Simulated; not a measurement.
# A two-dimensional sheet of Te₂Mo of the 1H type: a line through an energy map, part 2 of 3

Aim: follow the energy of a two-dimensional sheet of Te₂Mo of the 1H type (3 atoms in the cell) along one coordinate, thickness: height of Te2 above Te3, all heights scaled alike, with the other held at lattice constant a of the sheet (both vectors scaled alike) = 3.645 Å.

DFT PBE+D3(BJ), scalar-relativistic, plane waves, PAW. The steps go on from the part before.

## 6. The run at (3.645 Å, 3.633 Å)

Contents of input.yaml:

```yaml
crystal:
  lattice:
    - [3.645, 0.0, 0.0]
    - [-1.8225, 3.1566625968, 0.0]
    - [0.0, 0.0, 32.0]
  atoms:
    - { symbol: Mo, position: [0.0, 0.0, 0.5] }
    - { symbol: Te, position: [0.3333333333, 0.6666666667, 0.556765625] }
    - { symbol: Te, position: [0.3333333333, 0.6666666667, 0.443234375] }
  periodic: [true, true, false]
basis:
  ecutwfc: 420
kpoints:
  mp_grid: { grid: [9, 9, 1] }
hamiltonian:
  xc: pbe
  pseudopotentials: { kind: paw, paw: { folder: soft_1 } }
  dispersion: d3bj
scf:
  occupations: { method: gaussian, width: 0.02 }
output:
  forces: true
  stress: true
  eigenvalues: true
```

Launch:

```bash
$ dft run input.yaml --threads 1 --pin off --max-ram 3072MiB --backend cpu --events-out ev --progress --plain --runs-dir out
```

Standard output:

```text
[... 34 lines left out ...]
SCF 1 converged in 9 iterations: F = -18918.002469 eV  dr2 = 4.32e-8
SCF converged after 9 iterations
Free energy (F): -18918.002469 eV
Harris-Foulkes:  -18918.002469 eV  (|F-HF|=3.38e-8)
Internal energy: -18918.002469 eV  (E = F + TS)
E sigma→0 (E₀):  -18918.002469 eV
Fermi energy:    -4.442193 eV
--- Per-component energies (eV) ---
  E_band       = -1359.624165
  E_kinetic    = 762.617856
  E_local      = -106586.868329  (includes V_loc(G=0)·N_el)
  E_nonlocal   = 281.869161
  E_hartree    = 52778.303267
  E_xc         = -418.815341
  E_vxc        = -420.465380  (∫ρ·V_xc dr)
  E_paw        = -12555.508791  (= ΣΔE_a)
  E_vpaw       = -953.383429  (= ΣTr[D̂ρ^β])
  E_aug_tail   = 0.000220  (compensation charges beyond the density's cutoff)
  E_ewald      = 46821.509057
  E_disp       = -1.109568  (pairwise vdW)
  E_smearing   = -0.000000  (= −TS)
  E_closure    = -0.000000  (closes the sum)
  Σ components = -18918.002469   (vs F -18918.002469, Δ=0.00e0)
--- Forces (eV/Å), atoms counted from 1 ---
  atom   1  Mo     0.00000000    -0.00000000     0.00000000
  atom   2  Te    -0.00000000     0.00000000    -0.63309834
  atom   3  Te    -0.00000000     0.00000000     0.63309834
  max |Σ_I F_I| component: 9.25e-18 eV/Å
--- 2D stress c σ (N/m, compression-positive) ---
       -4.778347      -0.000000       0.000000
       -0.000000      -4.778347       0.000000
        0.000000       0.000000       0.000000
  P = ½ c Tr σ = -4.7783 N/m
--- Band table (eV; the first three rows and the last of 12) ---
  k-point 0: bands = ["-65.6828", "-41.3715", "-41.3715", "-41.3632", "-41.3632", "-41.3094", "-41.3094", "-41.3002", "-41.3002", "-41.2862", "-41.2783", "-39.7721", "-39.7023", "-39.7023", "-17.1235", "-16.2433", "-9.5632", "-6.5304", "-6.5304", "-6.4192", "-5.8070", "-5.8070", "-5.2077", "-2.1448", "-2.1448", "-1.9079", "-1.9079", "-0.7334"]
  k-point 1: bands = ["-65.6822", "-41.3706", "-41.3696", "-41.3644", "-41.3616", "-41.3101", "-41.3096", "-41.3025", "-41.3004", "-41.2855", "-41.2775", "-39.7667", "-39.7133", "-39.7043", "-16.9759", "-16.1407", "-9.3965", "-6.8820", "-6.7513", "-6.4107", "-6.0055", "-5.6603", "-5.2490", "-2.6704", "-2.6243", "-2.2067", "-2.0094", "-0.4570"]
  k-point 2: bands = ["-65.6806", "-41.3681", "-41.3679", "-41.3647", "-41.3576", "-41.3121", "-41.3100", "-41.3078", "-41.3008", "-41.2839", "-41.2752", "-39.7532", "-39.7413", "-39.7094", "-16.5628", "-15.8553", "-8.9758", "-7.7541", "-7.4090", "-6.4339", "-6.0891", "-5.8716", "-5.4821", "-3.3684", "-2.9269", "-2.8130", "-1.7614", "0.0295"]
  k-point 11: bands = ["-65.6768", "-41.3717", "-41.3582", "-41.3554", "-41.3550", "-41.3236", "-41.3152", "-41.3043", "-41.3039", "-41.2814", "-41.2702", "-39.7804", "-39.7494", "-39.7210", "-15.2054", "-14.9366", "-9.0532", "-8.9707", "-8.4149", "-7.7532", "-7.6202", "-6.5322", "-4.9072", "-3.9772", "-3.0090", "-2.6284", "-1.2411", "0.0424"]
```

Wall time 12 s (1 thread of Arm Neoverse V2, shared host); peak memory 0.48 GiB.

This gives gap on the mesh 0.93 eV; ionisation potential 4.91 eV; electron affinity 3.98 eV.

## 7. Grid point (3.645 Å, 3.728 Å)

Edit input.yaml of step 6 so:

```diff
@@ -7,4 +7,4 @@
     - { symbol: Mo, position: [0.0, 0.0, 0.5] }
-    - { symbol: Te, position: [0.3333333333, 0.6666666667, 0.556765625] }
-    - { symbol: Te, position: [0.3333333333, 0.6666666667, 0.443234375] }
+    - { symbol: Te, position: [0.3333333333, 0.6666666667, 0.55825] }
+    - { symbol: Te, position: [0.3333333333, 0.6666666667, 0.44175] }
   periodic: [true, true, false]
```

Launch:

```bash
$ dft run input.yaml --threads 1 --pin off --max-ram 3072MiB --backend cpu --events-out ev --progress --plain --runs-dir out
```

Standard output:

```text
Warning: RAYON_NUM_THREADS=1 ignored (pool sized by the plan → 1); use --threads N
Engine: dft, aarch64-unknown-linux-gnu
[... 4 set-up lines as earlier in the session ...]
  parameter kappa = 0.804
  parameter beta = 0.06672455060314922
  exchange = pbe_x(kappa = kappa, mu = beta*pi^2/3)
  correlation = pbe_c(beta = beta)
Crystal: 3 atoms, lattice volume = 368.193 Å³
Basis set: ecut = 420 eV, 7115 PW (Γ), exchange–correlation on 50×50×432 points (8 copies of the dense FFT grid, shifted against one another)
Bands: 28, of which v1, the nominal top of the filled ones, is band 23 counted from 1 (22 counted from 0)
[... 2 set-up lines as earlier in the session ...]
k-points: 12 of 81 (time reversal used)
Non-local potential: Mo, projectors of the file, l = 0: 3, l = 1: 2, l = 2: 2, l = 3: 1
Non-local potential: Te, projectors of the file, l = 0: 2, l = 1: 2, l = 2: 2, l = 3: 1
PAW form: soft (Blöchl's): semilocal exchange-correlation on the pseudo side does not see the compensation charge
PAW one-centre angular grid: Mo, 590 points (default); XC on 64 Gauss nodes
PAW one-centre angular grid: Te, 590 points (default); XC on 64 Gauss nodes
Initial density: superposition of atomic densities (neutral atoms: chi_scale 0, normalization atom)
Initial wavefunctions: pseudopotential atomic-orbital guess
Functional: x = pbe(κ = 0.804, μ = 0.2195149727645171), c = pbe(β = 0.06672455060314922)
SCF iter   1: F=—  HF=-18918.696546 eV  |F-HF|=—  |Δ(HF+E_count)|=         —  Δρ=2.52e-2  dr2=3.59e0  ethr=3.10e-3  ⟨swp⟩=18.1  Hψ=2619  notcnv=0
preconditioner: auto → Resta (q_TF=auto, 1.929 Å⁻¹)  ε∞=2.3  [insulator: Δε(μ)=1.031 eV  Ē_g=7.205 eV  σ=0.020 eV  W_gap=1.00  n_scr=18 (ndim 8)  ℏωp=8.2 eV  f_vac=0.748  D(μ)=0.00/eV (n_scr^D=0)  ε∞_Penn≈2.3  vacuum switching on, ρ_ref=3.8e-3 e/Å³]
SCF iter   2: F=—  HF=-18918.705599 eV  |F-HF|=—  |Δ(HF+E_count)|=   9.05e-3  Δρ=2.40e-2  dr2=7.96e0  ethr=3.10e-3  ⟨swp⟩=4.0  Hψ=924  notcnv=0  defer=12
SCF iter   3: F=—  HF=-18918.002828 eV  |F-HF|=—  |Δ(HF+E_count)|=   7.03e-1  Δρ=1.00e-2  dr2=5.50e-1  ethr=3.10e-3  ⟨swp⟩=4.3  Hψ=711  notcnv=0  defer=12
SCF iter   4: F=—  HF=-18917.920237 eV  |F-HF|=—  |Δ(HF+E_count)|=   8.26e-2  Δρ=2.76e-3  dr2=2.03e-2  ethr=1.20e-3  ⟨swp⟩=2.8  Hψ=585  notcnv=0  defer=12
SCF iter   5: F=—  HF=-18917.916740 eV  |F-HF|=—  |Δ(HF+E_count)|=   3.50e-3  Δρ=5.09e-4  dr2=9.80e-4  ethr=4.41e-5  ⟨swp⟩=3.7  Hψ=702  notcnv=0  defer=12
SCF iter   6: F=—  HF=-18917.916797 eV  |F-HF|=—  |Δ(HF+E_count)|=   5.68e-5  Δρ=1.06e-4  dr2=4.67e-5  ethr=2.13e-6  ⟨swp⟩=3.1  Hψ=631  notcnv=0  defer=12
SCF iter   7: F=—  HF=-18917.916921 eV  |F-HF|=—  |Δ(HF+E_count)|=   1.24e-4  Δρ=1.63e-5  dr2=1.13e-6  ethr=1.02e-7  ⟨swp⟩=3.8  Hψ=655  notcnv=0  defer=12
SCF iter   8: F=—  HF=-18917.916922 eV  |F-HF|=—  |Δ(HF+E_count)|=   6.32e-7  Δρ=5.06e-6  dr2=1.20e-7  ethr=2.17e-10  ⟨swp⟩=20.8  Hψ=2313  notcnv=0
SCF iter   9: F=-18917.916922 eV  HF=-18917.916922 eV  |F-HF|=1.73e-9  |Δ(HF+E_count)|=   6.91e-8  Δρ=6.81e-7  dr2=2.01e-9  ethr=2.17e-10  ⟨swp⟩=6.3  Hψ=1253  notcnv=0
SCF 1 converged in 9 iterations: F = -18917.916922 eV  dr2 = 2.01e-9
SCF converged after 9 iterations
Free energy (F): -18917.916922 eV
Harris-Foulkes:  -18917.916922 eV  (|F-HF|=1.73e-9)
Internal energy: -18917.916922 eV  (E = F + TS)
E sigma→0 (E₀):  -18917.916922 eV
Fermi energy:    -4.341023 eV
--- Per-component energies (eV) ---
  E_band       = -1356.850023
  E_kinetic    = 760.839460
  E_local      = -105892.273029  (includes V_loc(G=0)·N_el)
  E_nonlocal   = 281.528411
  E_hartree    = 52432.650534
  E_xc         = -418.158681
  E_vxc        = -419.570354  (∫ρ·V_xc dr)
  E_paw        = -12555.081607  (= ΣΔE_a)
  E_vpaw       = -952.669927  (= ΣTr[D̂ρ^β])
  E_aug_tail   = 0.000221  (compensation charges beyond the density's cutoff)
  E_ewald      = 46473.675291
  E_disp       = -1.097523  (pairwise vdW)
  E_smearing   = -0.000000  (= −TS)
  E_closure    = 0.000000  (closes the sum)
  Σ components = -18917.916922   (vs F -18917.916922, Δ=0.00e0)
--- Forces (eV/Å), atoms counted from 1 ---
  atom   1  Mo     0.00000000    -0.00000000     0.00000000
  atom   2  Te     0.00000000     0.00000000    -1.15587355
  atom   3  Te     0.00000000     0.00000000     1.15587355
  max |Σ_I F_I| component: 2.22e-16 eV/Å
--- 2D stress c σ (N/m, compression-positive) ---
       -5.645941       0.000000       0.000000
       -0.000000      -5.645941       0.000000
        0.000000       0.000000       0.000000
  P = ½ c Tr σ = -5.6459 N/m
--- Band table (eV; the first three rows and the last of 12) ---
  k-point 0: bands = ["-65.6674", "-41.3280", "-41.3280", "-41.3220", "-41.3220", "-41.2678", "-41.2678", "-41.2604", "-41.2604", "-41.2465", "-41.2408", "-39.7545", "-39.6720", "-39.6720", "-16.9839", "-16.2121", "-9.4461", "-6.4935", "-6.3181", "-6.3181", "-5.6520", "-5.6520", "-5.2426", "-2.1420", "-2.1420", "-1.9547", "-1.9547", "-0.7671"]
  k-point 1: bands = ["-65.6668", "-41.3273", "-41.3261", "-41.3230", "-41.3204", "-41.2685", "-41.2680", "-41.2625", "-41.2606", "-41.2459", "-41.2399", "-39.7498", "-39.6824", "-39.6740", "-16.8373", "-16.1063", "-9.2769", "-6.7378", "-6.6752", "-6.2011", "-5.8477", "-5.5996", "-5.2682", "-2.6805", "-2.6768", "-2.2417", "-2.0241", "-0.4875"]
  k-point 2: bands = ["-65.6653", "-41.3257", "-41.3255", "-41.3214", "-41.3164", "-41.2702", "-41.2686", "-41.2674", "-41.2610", "-41.2443", "-41.2378", "-39.7379", "-39.7087", "-39.6791", "-16.4264", "-15.8116", "-8.8421", "-7.5847", "-7.3220", "-6.2709", "-5.9046", "-5.8893", "-5.4556", "-3.4207", "-2.9565", "-2.8222", "-1.8146", "0.0005"]
  k-point 11: bands = ["-65.6616", "-41.3270", "-41.3159", "-41.3143", "-41.3139", "-41.2800", "-41.2747", "-41.2642", "-41.2641", "-41.2415", "-41.2328", "-39.7437", "-39.7189", "-39.7095", "-15.0666", "-14.8590", "-8.9086", "-8.8643", "-8.2916", "-7.6307", "-7.5892", "-6.5453", "-4.8252", "-3.8569", "-3.1005", "-2.6351", "-1.3193", "0.0606"]
```

Run time: 12 s. Hardware: 1 thread of Arm Neoverse V2, shared host; peak memory 0.48 GiB.

From the log: gap on the mesh 0.97 eV; ionisation potential 4.83 eV; electron affinity 3.86 eV.

## 8. Changed: symmetry.detect false, occupations.method cold, occupations.width 0.025, preconditioner kerker_dos

Edit input.yaml of step 7 so:

```diff
@@ -10,2 +10,3 @@
   periodic: [true, true, false]
+  symmetry: { detect: false }
 basis:
@@ -19,6 +20,7 @@
 scf:
-  occupations: { method: gaussian, width: 0.02 }
+  occupations: { method: cold, width: 0.025 }
+  mixing: { preconditioner: kerker_dos }
 output:
   forces: true
+  eigenvalues: true
   stress: true
-  eigenvalues: true
```

Launch:

```bash
$ dft run input.yaml --threads 1 --pin off --max-ram 3072MiB --backend cpu --events-out ev --progress --plain --runs-dir out
```

Standard output, shortened:

```text
Warning: RAYON_NUM_THREADS=1 ignored (pool sized by the plan → 1); use --threads N
[...]
[... 4 set-up lines as earlier in the session ...]
[...]
Crystal: 3 atoms, lattice volume = 368.193 Å³
[...]
--- Forces (eV/Å), atoms counted from 1 ---
  atom   1  Mo     0.00000021    -0.00000003    -0.00002419
  atom   2  Te     0.00000007     0.00000006    -1.15584821
  atom   3  Te     0.00000000     0.00000003     1.15588316
[...]
--- 2D stress c σ (N/m, compression-positive) ---
       -5.645842      -0.000000      -0.000000
       -0.000000      -5.645842      -0.000000
        0.000000       0.000000       0.000000
  P = ½ c Tr σ = -5.6458 N/m
--- Band table (eV; the first three rows and the last of 41) ---
[...]
```

It took 44 s on 1 thread of Arm Neoverse V2, shared host; peak memory 0.65 GiB.

| run | ending | energy change | gap (eV) | force (eV/Å) | cycles | time |
| --- | --- | --- | --- | --- | --- | --- |
| step 7 | converged | 0 | 0.97 | 1.16 | 9 | 12 s |
| variant | converged | 0.0 meV/atom (σ→0) | 0.97 | 1.16 | 11 | 44 s |

The changed input (use of symmetry, smearing and mixing) leaves the energy the same to the digits printed. Cost: 11 SCF cycles against 9, 44 s against 12 s.

[end of part 2 of 3]
